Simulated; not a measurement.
**CsBa: a trial structure relaxed**

Aim: relax CsBa from this start, CuAu (L1_0) type (P4/mmm, No. 123), and see where it ends.

Method: DFT PBE, scalar-relativistic, plane waves, PAW.

## Step 1: Starting point

Symmetry: P4/mmm, No. 123, tetragonal system. Conventional cell: a = 4.049 Å, b = 4.049 Å, c = 5.307 Å, α = 90.00°, β = 90.00°, γ = 90.00°. Cs (site symmetry 4/mmm) is surrounded by 8 Ba at 3.90 Å and 4 Cs at 4.05 Å. Around Ba (site symmetry 4/mmm) lie 8 Cs at 3.90 Å and 4 Ba at 4.05 Å.

Coordinates:

```cif
data_structure
_symmetry_space_group_name_H-M 'P 1'
_symmetry_Int_Tables_number 1
_cell_length_a 4.0488
_cell_length_b 4.0488
_cell_length_c 5.3068
_cell_angle_alpha 90.000
_cell_angle_beta 90.000
_cell_angle_gamma 90.000
_cell_volume 86.99
loop_
_atom_site_label
_atom_site_type_symbol
_atom_site_fract_x
_atom_site_fract_y
_atom_site_fract_z
_atom_site_occupancy
Cs1 Cs 0.50000 0.50000 0.50000 1
Ba1 Ba 0.00000 0.00000 0.00000 1
```

This is candidate A: CuAu (L1_0) type (P4/mmm, No. 123).

## Step 2: Quick check of gap, pressure and forces (candidate A)

input.yaml reads:

```yaml
crystal:
  lattice:
    - [4.0487956158, 0.0, 0.0]
    - [0.0, 4.0487956158, 0.0]
    - [0.0, 0.0, 5.3068142535]
  atoms:
    - { symbol: Cs, position: [0.5, 0.5, 0.5] }
    - { symbol: Ba, position: [0.0, 0.0, 0.0] }
basis:
  ecutwfc: 420
kpoints:
  mp_grid: { grid: [4, 4, 4] }
hamiltonian:
  xc: pbe
scf:
  occupations: { method: gaussian, width: 0.1 }
  lower_state_search: "off"
output:
  forces: true
  stress: true
  eigenvalues: true
```

Launch:

```
dft run input.yaml --threads 1 --pin off --max-ram 2560MiB --backend cpu --events-out ev --progress --plain --runs-dir out
```

The log of the run, shortened:

```text
Warning: RAYON_NUM_THREADS=1 ignored (pool sized by the plan → 1); use --threads N
[...]
Pseudopotentials: kind: paw
Pseudopotential: Cs, paw, valence charge 9, recommended cutoff 420 eV (normal), Cs.paw
Pseudopotential: Ba, paw, valence charge 10, recommended cutoff 420 eV (normal), Ba.paw
Functional definition: PBE
[...]
Crystal: 2 atoms, lattice volume = 86.993 Å³
Basis set: ecut = 420 eV, 1689 PW (Γ), exchange–correlation on 60×60×72 points (8 copies of the dense FFT grid, shifted against one another)
Bands: 14, of which v1, the nominal top of the filled ones, is band 10 counted from 1 (9 counted from 0)
Symmetry: 16 space group operations
Space group: P4/mmm (ITA 123), of the structure as read, at distance tolerance 4.4e-5 Å
[...]
SCF converged after 7 iterations
Free energy (F): -11618.914366 eV
[...]
E sigma→0 (E₀):  -11618.904308 eV
Entropy (-TS):   -0.020116 eV (-10.058 meV/atom)
Fermi energy:    8.922709 eV
[...]
--- Forces (eV/Å), atoms counted from 1 ---
  atom   1  Cs     0.00000000    -0.00000000    -0.00000000
  atom   2  Ba    -0.00000000     0.00000000     0.00000000
[...]
--- Stress (GPa, compression-positive) ---
        5.101511       0.000000      -0.000000
        0.000000       5.101511       0.000000
       -0.000000       0.000000       5.927856
  P = ⅓ Tr σ = 5.3770 GPa (53.770 kbar)
--- Band table (eV; the first three rows and the last of 18) ---
  k-point 0: bands = ["-19.7544", "-14.2022", "-5.1877", "-4.7260", "-4.7260", "-0.9864", "-0.6101", "-0.6101", "6.7034", "7.7864", "8.3578", "11.2994", "11.2994", "12.1037"]
[...]
```

It took 1.8 s on 1 thread of Arm Neoverse V1, shared host; peak memory 0.33 GiB.

Read-out: pressure 5.4 GPa, largest force 0.00 eV/Å, gap on this mesh none (metal). Stress or forces are large, so a loose relaxation on a coarse mesh comes first.

## Step 3: Coarse relaxation (candidate A)

Changes to input.yaml since step 2:

```diff
@@ -21 +21,6 @@
   eigenvalues: true
+relax:
+  adjacent_minimum: "off"
+  f_tol: 0.04
+  max_steps: 70
+  cell: { stress_tol: 0.4 }
```

Launch:

```
dft run input.yaml --threads 1 --pin off --max-ram 2560MiB --backend cpu --events-out ev --progress --plain --runs-dir out
```

The log of the run:

```text
Warning: RAYON_NUM_THREADS=1 ignored (pool sized by the plan → 1); use --threads N
Engine: dft, aarch64-unknown-linux-gnu
[... 4 set-up lines as earlier in the session ...]
  parameter kappa = 0.804
  parameter beta = 0.06672455060314922
  exchange = pbe_x(kappa = kappa, mu = beta*pi^2/3)
  correlation = pbe_c(beta = beta)
Crystal: 2 atoms, lattice volume = 86.993 Å³
Basis set: ecut = 420 eV, 1689 PW (Γ), exchange–correlation on 60×60×72 points (8 copies of the dense FFT grid, shifted against one another)
Bands: 14, of which v1, the nominal top of the filled ones, is band 10 counted from 1 (9 counted from 0)
[... 2 set-up lines as earlier in the session ...]
k-points: 18 of 64
Non-local potential: Cs, projectors of the file, l = 0: 3, l = 1: 2, l = 2: 2, l = 3: 2
Non-local potential: Ba, projectors of the file, l = 0: 3, l = 1: 2, l = 2: 2, l = 3: 2
PAW form: soft (Blöchl's): semilocal exchange-correlation on the pseudo side does not see the compensation charge
PAW one-centre angular grid: Cs, 194 points (default); XC on 64 Gauss nodes
PAW one-centre angular grid: Ba, 194 points (default); XC on 64 Gauss nodes
Initial density: superposition of atomic densities (neutral atoms: chi_scale 0, normalization atom), corrected by the library's trained network
Initial wavefunctions: pseudopotential atomic-orbital guess
Functional: x = pbe(κ = 0.804, μ = 0.2195149727645171), c = pbe(β = 0.06672455060314922)
SCF iter   1: F=—  HF=-11618.913165 eV  |F-HF|=—  |Δ(HF+E_count)|=         —  Δρ=1.41e-3  dr2=1.91e-3  ethr=1.77e-3  ⟨swp⟩=7.4  Hψ=1644  notcnv=0
preconditioner: auto → Kerker (q_TF=auto, 2.117 Å⁻¹)  [metal: Δε(μ)=0.063 eV  Ē_g=11.198 eV  σ=0.100 eV  W_gap=0.33  n_scr=14 (ndim 8)  ℏωp=15.4 eV  f_vac=0.000  D(μ)=4.09/eV (n_scr^D=36)]
SCF iter   2: F=—  HF=-11618.913887 eV  |F-HF|=—  |Δ(HF+E_count)|=   7.22e-4  Δρ=9.26e-4  dr2=7.37e-4  ethr=1.00e-5  ⟨swp⟩=2.3  Hψ=537  notcnv=0
SCF iter   3: F=—  HF=-11618.914311 eV  |F-HF|=—  |Δ(HF+E_count)|=   4.23e-4  Δρ=3.54e-4  dr2=1.51e-4  ethr=3.88e-6  ⟨swp⟩=2.4  Hψ=356  notcnv=0
SCF iter   4: F=—  HF=-11618.914382 eV  |F-HF|=—  |Δ(HF+E_count)|=   7.09e-5  Δρ=1.22e-4  dr2=3.34e-5  ethr=7.96e-7  ⟨swp⟩=2.3  Hψ=347  notcnv=0
SCF iter   5: F=—  HF=-11618.914368 eV  |F-HF|=—  |Δ(HF+E_count)|=   1.38e-5  Δρ=4.45e-5  dr2=4.91e-6  ethr=1.76e-7  ⟨swp⟩=2.2  Hψ=321  notcnv=0
SCF iter   6: F=—  HF=-11618.914366 eV  |F-HF|=—  |Δ(HF+E_count)|=   1.62e-6  Δρ=1.24e-5  dr2=3.12e-7  ethr=2.58e-8  ⟨swp⟩=2.1  Hψ=346  notcnv=0
SCF iter   7: F=-11618.914366 eV  HF=-11618.914366 eV  |F-HF|=1.18e-8  |Δ(HF+E_count)|=   8.81e-8  Δρ=3.35e-6  dr2=1.98e-8  ethr=5.26e-10  ⟨swp⟩=6.3  Hψ=1273  notcnv=0
SCF 1 converged in 7 iterations: F = -11618.914366 eV  dr2 = 1.98e-8
relax step   1: F+E_penalty+E_count = -11618.91436612 eV  Δ(F+E_penalty+E_count) = +0.000e0 eV  max|allowed force component| = 4.996e-29 eV/Å  Δτ_max = 0.0000 Å  P = +5.377 GPa  Ω = 86.993 Å³  (7 SCF iters, dr2 threshold 1.00e-7 eV, accepted)
Crystal: 2 atoms, lattice volume = 97.883 Å³
Basis set: ecut = 420 eV, 1887 PW (Γ), exchange–correlation on 60×60×72 points (8 copies of the dense FFT grid, shifted against one another)
Initial density: handed on by an earlier stage of this run
Initial wavefunctions: those handed on with the density
iter 1 solved again at ethr=2.63e-4 eV; its pass at ethr=3.10e-3 eV (dr2=5.00e-2 eV) is discarded
SCF iter   1: F=—  HF=-11619.243387 eV  |F-HF|=—  |Δ(HF+E_count)|=         —  Δρ=3.85e-3  dr2=5.09e-2  ethr=2.63e-4  ⟨swp⟩=1.5  Hψ=2082  notcnv=0
preconditioner: auto → none  [insulator: Δε(μ)=0.100 eV  Ē_g=11.160 eV  σ=0.100 eV  W_gap=0.52  n_scr=14 (ndim 8)  ℏωp=14.5 eV  f_vac=0.000  D(μ)=3.50/eV (n_scr^D=28)  ε∞_Penn≈2.7]
SCF iter   2: F=—  HF=-11619.229069 eV  |F-HF|=—  |Δ(HF+E_count)|=   1.43e-2  Δρ=1.91e-3  dr2=1.42e-2  ethr=2.63e-4  ⟨swp⟩=3.3  Hψ=484  notcnv=0
SCF iter   3: F=—  HF=-11619.225925 eV  |F-HF|=—  |Δ(HF+E_count)|=   3.14e-3  Δρ=6.33e-4  dr2=7.75e-4  ethr=7.46e-5  ⟨swp⟩=2.0  Hψ=395  notcnv=0
SCF iter   4: F=—  HF=-11619.225718 eV  |F-HF|=—  |Δ(HF+E_count)|=   2.07e-4  Δρ=2.07e-4  dr2=4.37e-5  ethr=4.08e-6  ⟨swp⟩=2.5  Hψ=404  notcnv=0
SCF iter   5: F=—  HF=-11619.225712 eV  |F-HF|=—  |Δ(HF+E_count)|=   5.64e-6  Δρ=3.34e-5  dr2=1.22e-6  ethr=2.30e-7  ⟨swp⟩=2.3  Hψ=405  notcnv=0
SCF iter   6: F=-11619.225712 eV  HF=-11619.225712 eV  |F-HF|=2.70e-8  |Δ(HF+E_count)|=   4.55e-8  Δρ=6.75e-6  dr2=2.55e-8  ethr=1.05e-9  ⟨swp⟩=8.0  Hψ=1523  notcnv=0
SCF 2 converged in 6 iterations: F = -11619.225712 eV  dr2 = 2.55e-8
relax step   2: F+E_penalty+E_count = -11619.22571229 eV  Δ(F+E_penalty+E_count) = -3.113e-1 eV  max|allowed force component| = 2.909e-30 eV/Å  Δτ_max = 0.0000 Å  P = +3.676 GPa  Ω = 97.883 Å³  energy of the carried Pulay correction = -7.647e-5 eV  (6 SCF iters, dr2 threshold 2.00e-7 eV, accepted)
Crystal: 2 atoms, lattice volume = 110.429 Å³
Basis set: ecut = 420 eV, 2155 PW (Γ), exchange–correlation on 60×60×72 points (8 copies of the dense FFT grid, shifted against one another)
iter 1 solved again at ethr=1.60e-4 eV; its pass at ethr=3.10e-3 eV (dr2=3.04e-2 eV) is discarded
SCF iter   1: F=—  HF=-11619.480816 eV  |F-HF|=—  |Δ(HF+E_count)|=         —  Δρ=3.10e-3  dr2=3.17e-2  ethr=1.60e-4  ⟨swp⟩=1.9  Hψ=2190  notcnv=0
preconditioner: auto → Kerker (q_TF=auto, 2.035 Å⁻¹)  [metal: Δε(μ)=0.057 eV  Ē_g=8.139 eV  σ=0.100 eV  W_gap=0.31  n_scr=14 (ndim 8)  ℏωp=10.6 eV  f_vac=0.000  D(μ)=4.90/eV (n_scr^D=36)]
SCF iter   2: F=—  HF=-11619.474439 eV  |F-HF|=—  |Δ(HF+E_count)|=   6.38e-3  Δρ=1.95e-3  dr2=1.45e-2  ethr=1.60e-4  ⟨swp⟩=1.4  Hψ=271  notcnv=0
SCF iter   3: F=—  HF=-11619.469446 eV  |F-HF|=—  |Δ(HF+E_count)|=   4.99e-3  Δρ=5.94e-4  dr2=5.14e-4  ethr=7.61e-5  ⟨swp⟩=2.3  Hψ=422  notcnv=0
SCF iter   4: F=—  HF=-11619.469438 eV  |F-HF|=—  |Δ(HF+E_count)|=   7.65e-6  Δρ=2.35e-4  dr2=1.43e-4  ethr=2.71e-6  ⟨swp⟩=2.2  Hψ=440  notcnv=0
SCF iter   5: F=—  HF=-11619.469405 eV  |F-HF|=—  |Δ(HF+E_count)|=   3.30e-5  Δρ=4.53e-5  dr2=5.26e-6  ethr=7.51e-7  ⟨swp⟩=2.0  Hψ=405  notcnv=0
SCF iter   6: F=-11619.469406 eV  HF=-11619.469406 eV  |F-HF|=6.36e-8  |Δ(HF+E_count)|=   7.63e-7  Δρ=9.62e-6  dr2=1.60e-7  ethr=1.05e-9  ⟨swp⟩=7.7  Hψ=1927  notcnv=0
SCF 3 converged in 6 iterations: F = -11619.469406 eV  dr2 = 1.60e-7
relax step   3: F+E_penalty+E_count = -11619.46940617 eV  Δ(F+E_penalty+E_count) = -2.437e-1 eV  max|allowed force component| = 7.642e-31 eV/Å  Δτ_max = 0.0000 Å  P = +2.685 GPa  Ω = 110.429 Å³  energy of the carried Pulay correction = -1.542e-4 eV  (6 SCF iters, dr2 threshold 2.00e-7 eV, accepted)
[... from here on, the SCF cycles and remarks between the steps are left out ...]
relax step   4: F+E_penalty+E_count = -11619.65870398 eV  Δ(F+E_penalty+E_count) = -1.893e-1 eV  max|allowed force component| = 7.704e-31 eV/Å  Δτ_max = 0.0000 Å  P = +1.700 GPa  Ω = 124.234 Å³  energy of the carried Pulay correction = -2.292e-4 eV  (7 SCF iters, dr2 threshold 2.00e-7 eV, accepted)
relax step   5: F+E_penalty+E_count = -11619.77676369 eV  Δ(F+E_penalty+E_count) = -1.181e-1 eV  max|allowed force component| = 9.368e-30 eV/Å  Δτ_max = 0.0000 Å  P = +0.924 GPa  Ω = 138.656 Å³  energy of the carried Pulay correction = -2.981e-4 eV  (7 SCF iters, dr2 threshold 2.00e-7 eV, accepted)
relax step   6: F+E_penalty+E_count = -11619.83038047 eV  Δ(F+E_penalty+E_count) = -5.362e-2 eV  max|allowed force component| = 3.960e-31 eV/Å  Δτ_max = 0.0000 Å  P = +0.209 GPa  Ω = 153.708 Å³  energy of the carried Pulay correction = -3.615e-4 eV  (6 SCF iters, dr2 threshold 2.00e-7 eV, accepted)
relax step   7: F+E_penalty+E_count = -11619.83376688 eV  Δ(F+E_penalty+E_count) = -3.386e-3 eV  max|allowed force component| = 1.208e-30 eV/Å  Δτ_max = 0.0000 Å  P = -0.014 GPa  Ω = 158.810 Å³  energy of the carried Pulay correction = -3.813e-4 eV  (7 SCF iters, accepted)
relax step   8: F+E_penalty+E_count = -11619.87429186 eV  Δ(F+E_penalty+E_count) = -4.052e-2 eV  max|allowed force component| = 3.821e-31 eV/Å  Δτ_max = 0.0000 Å  P = +0.292 GPa  Ω = 158.810 Å³  stress off target by 4.45e-1 GPa  SCF on the basis re-selected at this cell (its energy is not comparable with the rows above)  (5 SCF iters)
relax step   9: F+E_penalty+E_count = -11619.88401820 eV  Δ(F+E_penalty+E_count) = -9.726e-3 eV  max|allowed force component| = 4.098e-31 eV/Å  Δτ_max = 0.0000 Å  P = +0.076 GPa  Ω = 166.022 Å³  energy of the carried Pulay correction = -4.933e-5 eV  (6 SCF iters, dr2 threshold 2.00e-7 eV, accepted)
relax step  10: F+E_penalty+E_count = -11619.88605932 eV  Δ(F+E_penalty+E_count) = -2.041e-3 eV  max|allowed force component| = 3.155e-30 eV/Å  Δτ_max = 0.0000 Å  P = -0.022 GPa  Ω = 169.712 Å³  energy of the carried Pulay correction = -8.503e-5 eV  (6 SCF iters, accepted)
relax step  11: F+E_penalty+E_count = -11619.88707388 eV  Δ(F+E_penalty+E_count) = -1.015e-3 eV  max|allowed force component| = 6.163e-30 eV/Å  Δτ_max = 0.0000 Å  P = -0.053 GPa  Ω = 170.897 Å³  energy of the carried Pulay correction = -9.856e-5 eV  (6 SCF iters, accepted)
Basis set: ecut = 420 eV, 3355 PW (Γ), exchange–correlation on 72×72×96 points (8 copies of the dense FFT grid, shifted against one another)
iter 1 solved again at ethr=3.11e-7 eV; its pass at ethr=3.10e-3 eV (dr2=5.91e-5 eV) is discarded
SCF iter   1: F=—  HF=-11619.887134 eV  |F-HF|=—  |Δ(HF+E_count)|=         —  Δρ=8.84e-6  dr2=1.23e-8  ethr=3.11e-7  ⟨swp⟩=3.3  Hψ=2739  notcnv=0
eigensolver tolerance schedule: the retry pair's looser diagonalisation over-reported the residual by 4802.10 of it (diagonalisation noise at 0.93 of the residual, at the tolerance the schedule requests for it); recorded, not acted on — ethr = c·dr2/N_el stays at c = 1.0e-1
preconditioner: auto → Resta (q_TF=auto, 1.892 Å⁻¹)  ε∞=10.7  [insulator: Δε(μ)=0.147 eV  Ē_g=1.582 eV  σ=0.100 eV  W_gap=0.55  n_scr=20 (ndim 8)  ℏωp=4.9 eV  f_vac=0.000  D(μ)=4.06/eV (n_scr^D=28)  ε∞_Penn≈10.7]
SCF iter   2: F=—  HF=-11619.887134 eV  |F-HF|=—  |Δ(HF+E_count)|=   4.60e-7  Δρ=4.59e-6  dr2=3.30e-9  ethr=6.47e-11  ⟨swp⟩=3.0  Hψ=550  notcnv=0
SCF iter   3: F=-11619.887135 eV  HF=-11619.887135 eV  |F-HF|=9.64e-11  |Δ(HF+E_count)|=   1.18e-7  Δρ=2.95e-7  dr2=1.15e-10  ethr=6.74e-12  ⟨swp⟩=5.9  Hψ=1118  notcnv=0
SCF 12 converged in 3 iterations: F = -11619.887135 eV  dr2 = 1.15e-10
relax step  12: F+E_penalty+E_count = -11619.88713453 eV  Δ(F+E_penalty+E_count) = -6.066e-5 eV  max|allowed force component| = 3.180e-30 eV/Å  Δτ_max = 0.0000 Å  P = -0.054 GPa  Ω = 170.897 Å³  stress off target by 1.07e-1 GPa  SCF on the basis re-selected at this cell (its energy is not comparable with the rows above)  (3 SCF iters)
basis re-selected at this cell: Δ(F+E_penalty+E_count) = -6.066e-5 eV, ΔP = -0.001 GPa vs the last step (what re-selecting the basis moved, of the pressure what is left beyond the Pulay correction that the steps carried, after the strain that the cell walked since its last selection, with what the two solves' SCF thresholds leave and, on support functions, any second-order correction that the steps lacked; it is no measure of the basis error at this ecutwfc). The dense FFT grid was sized anew with the basis: this SCF ran on 36×36×48 points, the steps before it on 36×36×45, so part of this shift can come from that change (see relax.cell in the input reference). This SCF's stress stands 1.07e-1 GPa from its target on what of the cell is left free (relax.cell.stress_tol is 4.00e-1 GPa) and its largest allowed force component is 3.18e-30 eV/Å (relax.f_tol is 4.00e-2 eV/Å): within both
SCF converged after 3 iterations
Free energy (F): -11619.887135 eV
Harris-Foulkes:  -11619.887135 eV  (|F-HF|=9.64e-11)
Internal energy: -11619.866838 eV  (E = F + TS)
E sigma→0 (E₀):  -11619.876986 eV
Entropy (-TS):   -0.020297 eV (-10.148 meV/atom)
Fermi energy:    3.619330 eV
--- Per-component energies (eV) ---
  E_band       = -187.500353
  E_kinetic    = 305.911032
  E_local      = -789.931824  (includes V_loc(G=0)·N_el)
  E_nonlocal   = 87.183494
  E_hartree    = 261.499097
  E_xc         = -338.660647
  E_vxc        = -257.113947  (∫ρ·V_xc dr)
  E_paw        = -10292.520696  (= ΣΔE_a)
  E_vpaw       = -56.547077  (= ΣTr[D̂ρ^β])
  E_aug_tail   = -0.000003  (compensation charges beyond the density's cutoff)
  E_ewald      = -853.347290
  E_smearing   = -0.020297  (= −TS)
  E_closure    = -0.000000  (closes the sum)
  Σ components = -11619.887135   (vs F -11619.887135, Δ=0.00e0)
--- Forces (eV/Å), atoms counted from 1 ---
  atom   1  Cs     0.00000000     0.00000000     0.00000000
  atom   2  Ba    -0.00000000    -0.00000000     0.00000000
  max |Σ_I F_I| component: 6.26e-30 eV/Å
--- Stress (GPa, compression-positive) ---
       -0.107122       0.000000      -0.000000
        0.000000      -0.107122       0.000000
       -0.000000       0.000000       0.053615
  P = ⅓ Tr σ = -0.0535 GPa (-0.535 kbar)
--- Band table (eV; the first three rows and the last of 18) ---
  k-point 0: bands = ["-26.0819", "-19.5159", "-11.2485", "-11.1467", "-11.1467", "-6.3435", "-6.2762", "-6.2762", "1.4340", "3.4202", "3.8883", "5.3039", "5.4223", "5.4223"]
  k-point 1: bands = ["-26.0818", "-19.5159", "-11.2484", "-11.1466", "-11.1466", "-6.3509", "-6.2766", "-6.2766", "1.6970", "3.2661", "3.9651", "4.9453", "5.5030", "5.5030"]
  k-point 2: bands = ["-26.0818", "-19.5159", "-11.2483", "-11.1465", "-11.1465", "-6.3582", "-6.2770", "-6.2770", "2.1826", "2.7844", "4.0589", "4.8744", "5.5103", "5.6073"]
  k-point 17: bands = ["-26.0755", "-19.4992", "-11.2321", "-11.2218", "-11.2218", "-6.4504", "-6.4504", "-6.3063", "3.7504", "4.3308", "4.3709", "4.3709", "4.7399", "4.7399"]
--- Relaxed structure (10 steps of the walk, 10 accepted, 2 SCFs on fresh bases) ---
  F+E_penalty+E_count = -11619.88713453 eV   max|allowed force component| = 3.180e-30 eV/Å   (the final SCF, on the basis selected at the relaxed cell)
  cell:  # Å, volume = 170.8972 Å³
    - [4.9363695188867105, -2.19978964989072e-34, 1.2318822039388031e-33]
    - [1.1878864109409887e-33, 4.9363695188867105, -1.4518611689278752e-33]
    - [5.535927781712835e-33, -1.9029751749637872e-33, 7.013253079734766]
  atoms:
    - { symbol: Cs, position: [0.49999999999999994, 0.49999999999999994, 0.5000000000000001] }
    - { symbol: Ba, position: [-8.030985636554746e-34, 3.8939308696404466e-35, 3.3225989115230895e-37] }
```

Run time: 29 s. Hardware: 1 thread of Arm Neoverse V1, shared host; peak memory 0.4 GiB.

Relaxation path:

| step | E - E(step 1) (eV/cell) | largest force component (eV/Å) | pressure (GPa) | volume (Å³) |
| --- | --- | --- | --- | --- |
| 1 | 0.0000 | 0.0000 | 5.38 | 86.99 |
| 2 | -0.3113 | 0.0000 | 3.68 | 97.88 |
| 3 | -0.5550 | 0.0000 | 2.68 | 110.43 |
| 4 | -0.7443 | 0.0000 | 1.70 | 124.23 |
| 5 | -0.8624 | 0.0000 | 0.92 | 138.66 |
| 6 | -0.9160 | 0.0000 | 0.21 | 153.71 |
| 7 | -0.9194 | 0.0000 | -0.01 | 158.81 |
| 8 | -0.9599 | 0.0000 | 0.29 | 158.81 |
| 9 | -0.9697 | 0.0000 | 0.08 | 166.02 |
| 10 | -0.9717 | 0.0000 | -0.02 | 169.71 |
| 11 | -0.9727 | 0.0000 | -0.05 | 170.90 |
| 12 | -0.9728 | 0.0000 | -0.05 | 170.90 |

Step 1 is the start. Steps 8, 12 each repeat the geometry before them on a plane-wave basis chosen anew, so the energy can jump there without any move.

|  | before | after | change |
| --- | --- | --- | --- |
| a (Å) | 4.049 | 4.936 | +21.9 % |
| b (Å) | 4.049 | 4.936 | +21.9 % |
| c (Å) | 5.307 | 7.013 | +32.2 % |
| volume (Å³/atom) | 43.50 | 85.45 | +96.4 % |
| shortest distance (Å) | 3.903 | 4.936 | +26.5 % |
| space group (0.01 Å) | P4/mmm | P4/mmm | same |

Forces and stress were held to the start's 16 operations: a distortion of lower symmetry was not tested.

(Continued in part 2 of 3.)
